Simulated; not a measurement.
# C5H4O3 (citraconic anhydride) at 6 levels

Wanted: a comparison of 6 runs (HF/6-31G*, BLYP/6-31G*, PBE/6-31G*, revPBE/6-31G*, MP2/6-31G*, CCSD/6-31G*) of C5H4O3 (citraconic anhydride). 

Program for the calculation: unnamed code.

40 further runs of the same task are left out: 40 set aside as unsound or not needed. Runs told in other sessions of the task aren't counted.

## (1) The structure to begin with

The species is C5H4O3 (12 atoms), meant as a singlet with charge 0. As SMILES, `CC1=CC(=O)OC1=O`. The C3–H12 distance was set to 1.620 Å, away from the relaxed value. At this shape a bond of the SMILES string is far longer than usual.

Bond lengths: C1–C2 1.476 Å, C2–C3 1.332 Å, C3–C4 1.474 Å, C4–O5 1.187 Å, C4–O6 1.385 Å, C2–C7 1.493 Å, O6–C7 1.371 Å, C7–O8 1.188 Å, C1–H9 1.093 Å, C1–H10 1.089 Å, C1–H11 1.093 Å. Some angles: C1–C2–C3 132.0°, C1–C2–C7 121.3°, C3–C2–C7 106.7°, C2–C3–C4 108.7°, C3–C4–O5 130.2°, C3–C4–O6 107.8°, O5–C4–O6 122.0°, C4–O6–C7 108.3°, C2–C7–O6 108.5°, C2–C7–O8 128.5°. A long bond or contact: C3–H12 1.620 Å.

## (2) A single-point energy at HF/6-31G(d) (spherical functions) (run 1)

File job.yaml:

```yaml
crystal:
  periodic: [false, false, false]
  atoms:
    - {symbol: C, position_ang: [0.256899, -1.726906, 0.123116]}
    - {symbol: C, position_ang: [-0.325241, -0.374966, 0.226166]}
    - {symbol: C, position_ang: [0.110369, 0.816474, -0.179724]}
    - {symbol: C, position_ang: [-0.887931, 1.836094, 0.191196]}
    - {symbol: O, position_ang: [-0.885631, 3.010004, 0.015076]}
    - {symbol: O, position_ang: [-1.932281, 1.191874, 0.834296]}
    - {symbol: C, position_ang: [-1.646391, -0.148026, 0.884276]}
    - {symbol: O, position_ang: [-2.371881, -0.946216, 1.383206]}
    - {symbol: H, position_ang: [0.383099, -2.158706, 1.119436]}
    - {symbol: H, position_ang: [1.219099, -1.711576, -0.386604]}
    - {symbol: H, position_ang: [-0.425911, -2.390296, -0.414124]}
    - {symbol: H, position_ang: [1.480870, 1.199160, -0.954740]}
basis:
  gaussian:
    orbitals: 6-31G_st_-spherical.json
accuracy: high
output: {orbitals: {seedname: orbitals}}
hamiltonian:
  xc: hf
```

The basis set 6-31G* is read from a file made from the Basis Set Exchange's data (not shown).

Started as:

```sh
dft run job.yaml --threads 1 --pin off --max-ram 3480MiB --events-out events.jsonl --progress --plain --runs-dir runs
```

What it wrote:

```text
Warning: RAYON_NUM_THREADS=1 ignored (pool sized by the plan → 1); use --threads N
Functional definition: HF
  name "HF"
  exchange = exact_x
  correlation = 0
2893 factors; integrals over basis functions are off by at most 8.1e-9 eV
mean field evaluation 1: about -11317.8043 eV, gradient 5.6e1 eV
mean field evaluation 2: about -11317.9574 eV, gradient 5.6e1 eV
mean field evaluation 4: about -11324.6043 eV, gradient 6.0e0 eV
mean field evaluation 8: about -11324.7489 eV, gradient 7.0e-1 eV
mean field evaluation 16: about -11324.7526 eV, gradient 1.6e-7 eV
mean field -11324.75264043 eV, -416.1769833427 hartree, gradient 1.4e-8 eV, S^2 0.000000; 0 other end points of the search recorded, 0 dependent functions left out
reference -11324.75264043 eV, -416.1769833427 hartree; 29, 29 occupied and 91, 91 virtual orbitals, 2893 factors
Total energy: -11324.75264043 eV, -416.1769833427 hartree
```

Run time: 6.3 s. Hardware: 1 thread of Intel Xeon Platinum 8488C (Sapphire Rapids), shared host; peak memory 0.47 GiB.

## (3) The energy at BLYP/6-31G(d) (spherical functions) (run 2)

File in.yaml:

```yaml
crystal:
  periodic: [false, false, false]
  atoms:
    - {symbol: C, position_ang: [0.256899, -1.726906, 0.123116]}
    - {symbol: C, position_ang: [-0.325241, -0.374966, 0.226166]}
    - {symbol: C, position_ang: [0.110369, 0.816474, -0.179724]}
    - {symbol: C, position_ang: [-0.887931, 1.836094, 0.191196]}
    - {symbol: O, position_ang: [-0.885631, 3.010004, 0.015076]}
    - {symbol: O, position_ang: [-1.932281, 1.191874, 0.834296]}
    - {symbol: C, position_ang: [-1.646391, -0.148026, 0.884276]}
    - {symbol: O, position_ang: [-2.371881, -0.946216, 1.383206]}
    - {symbol: H, position_ang: [0.383099, -2.158706, 1.119436]}
    - {symbol: H, position_ang: [1.219099, -1.711576, -0.386604]}
    - {symbol: H, position_ang: [-0.425911, -2.390296, -0.414124]}
    - {symbol: H, position_ang: [1.480870, 1.199160, -0.954740]}
basis:
  gaussian: {orbitals: 6-31G_st_-spherical.json}
hamiltonian: {xc: {name: BLYP}}
accuracy: high
output: {orbitals: {seedname: orbitals}}
```

The basis set 6-31G* is read from a file made from the Basis Set Exchange's data (not shown).

Started as:

```sh
dft run in.yaml --threads 1 --pin off --max-ram 3480MiB --events-out events.jsonl --progress --plain --runs-dir runs
```

What it wrote:

```text
Warning: RAYON_NUM_THREADS=1 ignored (pool sized by the plan → 1); use --threads N
Functional definition: BLYP
  name "BLYP"
  parameter beta = 0.0042
  parameter a = 0.04918
  parameter b = 0.132
  parameter c = 0.2533
  parameter d = 0.349
  exchange = b88_x(beta = beta)
  correlation = lyp_c(a = a, b = b, c = c, d = d)
2893 factors; integrals over basis functions are off by at most 8.1e-9 eV
mean field evaluation 1: about -11372.6831 eV, gradient 8.0e1 eV
mean field evaluation 2: about -11305.6304 eV, gradient 1.8e2 eV
mean field evaluation 4: about -11385.1772 eV, gradient 1.5e1 eV
mean field evaluation 8: about -11385.8810 eV, gradient 7.1e-1 eV
mean field evaluation 16: about -11385.8732 eV, gradient 3.9e-3 eV
mean field -11385.87323391 eV, -418.4231237242 hartree, gradient 4.8e-8 eV, S^2 0.000000; 0 other end points of the search recorded, 0 dependent functions left out
reference -11385.87328391 eV, -418.4231255614 hartree; 29, 29 occupied and 91, 91 virtual orbitals, 2893 factors
Total energy: -11385.87328391 eV, -418.4231255614 hartree
```

Wall time 11 s (1 thread of Intel Xeon Platinum 8488C (Sapphire Rapids), shared host); peak memory 0.41 GiB.

Runs 3 to 5 aren't shown in full; the table further down has their settings and results.

## (4) A single-point energy at CCSD/6-31G(d) (spherical functions) (run 6)

in.yaml: that of step 3 with these lines changed.

```diff
@@ -17,4 +17,4 @@
   gaussian: {orbitals: 6-31G_st_-spherical.json}
-hamiltonian: {xc: {name: BLYP}}
+correlation: {method: ccsd, frozen_orbitals: {C: 1, H: 0, O: 1}}
+scf: {omitted_lower_state_checks: [cluster_reference, increment]}
 accuracy: high
-output: {orbitals: {seedname: orbitals}}
```

The basis set 6-31G* is read from a file made from the Basis Set Exchange's data (not shown).

Started as:

```sh
dft run in.yaml --threads 1 --pin off --max-ram 3480MiB --events-out events.jsonl --progress --plain --runs-dir runs
```

What it wrote (excerpt; [...] marks lines left out):

```text
Warning: RAYON_NUM_THREADS=1 ignored (pool sized by the plan → 1); use --threads N
Functional definition: HF
  name "HF"
[...]
2893 factors; integrals over basis functions are off by at most 8.1e-9 eV
[...]
mean field -11324.75264043 eV, -416.1769833427 hartree, gradient 1.4e-8 eV, S^2 0.000000; 0 other end points of the search recorded, 0 dependent functions left out; unrestricted orbitals would lower it
8 core orbitals not correlated: weight in the atoms' cores, before any rotation towards them, 1.000 or more for the frozen orbitals, at most 0.000 for the correlated occupied ones
reference -11324.75264043 eV, -416.1769833427 hartree; 21, 21 occupied and 91, 91 virtual orbitals, 2893 factors
second order -31.20101079 eV of doubles, -0.00000000 eV of singles
cycle   1  -30.84370633 eV  change    3.6e-1 eV  update   1.6e-1
[...]
cycle  23  -32.10186168 eV  change    1.7e-9 eV  update   3.8e-9
Total energy: -11356.85450211 eV, -417.3567050000 hartree
Checks for a lower state left out: cluster_reference, increment
```

Run time: 57 s. Hardware: 1 thread of Intel Xeon Platinum 8488C (Sapphire Rapids), shared host; peak memory 1.4 GiB.

## (5) The series

| run | level | frozen core orbitals | energy (Eh) | HOMO energy (eV) | LUMO energy (eV) | HOMO–LUMO gap (eV) | wall time |
| --- | --- | --- | --- | --- | --- | --- | --- |
| 1 | HF/6-31G* (spherical functions) | – | -416.176983 | -11.59 | 1.08 | 12.68 | 6.3 s |
| 2 | BLYP/6-31G* (spherical functions) | – | -418.423126 | -6.44 | -3.33 | 3.11 | 11 s |
| 3 | PBE/6-31G* (spherical functions) | – | -418.067579 | -6.59 | -3.52 | 3.07 | 10 s |
| 4 | revPBE/6-31G* (spherical functions) | – | -418.422529 | -6.54 | -3.46 | 3.09 | 11 s |
| 5 | MP2/6-31G* (spherical functions) | 8 | -417.323599 | – | – | – | 8.7 s |
| 6 | CCSD/6-31G* (spherical functions) | 8 | -417.356705 | – | – | – | 57 s |

## (6) Results

| quantity | value |
| --- | --- |
| run 6: total energy | -417.35670 Eh |
| run 6: correlation energy (8 core orbitals frozen) | -1179.7 mEh |
| run 6: T1 diagnostic | 0.016 |

**Reading.** Below the HF energy at the same shape and in the same basis (6-31G*): MP2 -1146.6 mEh; CCSD -1179.7 mEh. Over runs 1, 2, 3, 4 the HOMO–LUMO gap runs from 3.07 eV (PBE/6-31G*) to 12.68 eV (HF/6-31G*). Exact exchange widens orbital gaps. Totals of different functionals can't be ranked against each other. In runs 5, 6 the log says that unrestricted orbitals would lower the reference, so the values rest on an unstable closed-shell determinant (other closed-shell runs at this shape may share the fault). In all runs a closed-shell determinant meets a far-stretched bond; if it breaks into open shells, such a determinant describes it badly, and no broken-symmetry solution was shown. All runs together took 1.7 min, the longest 57 s.
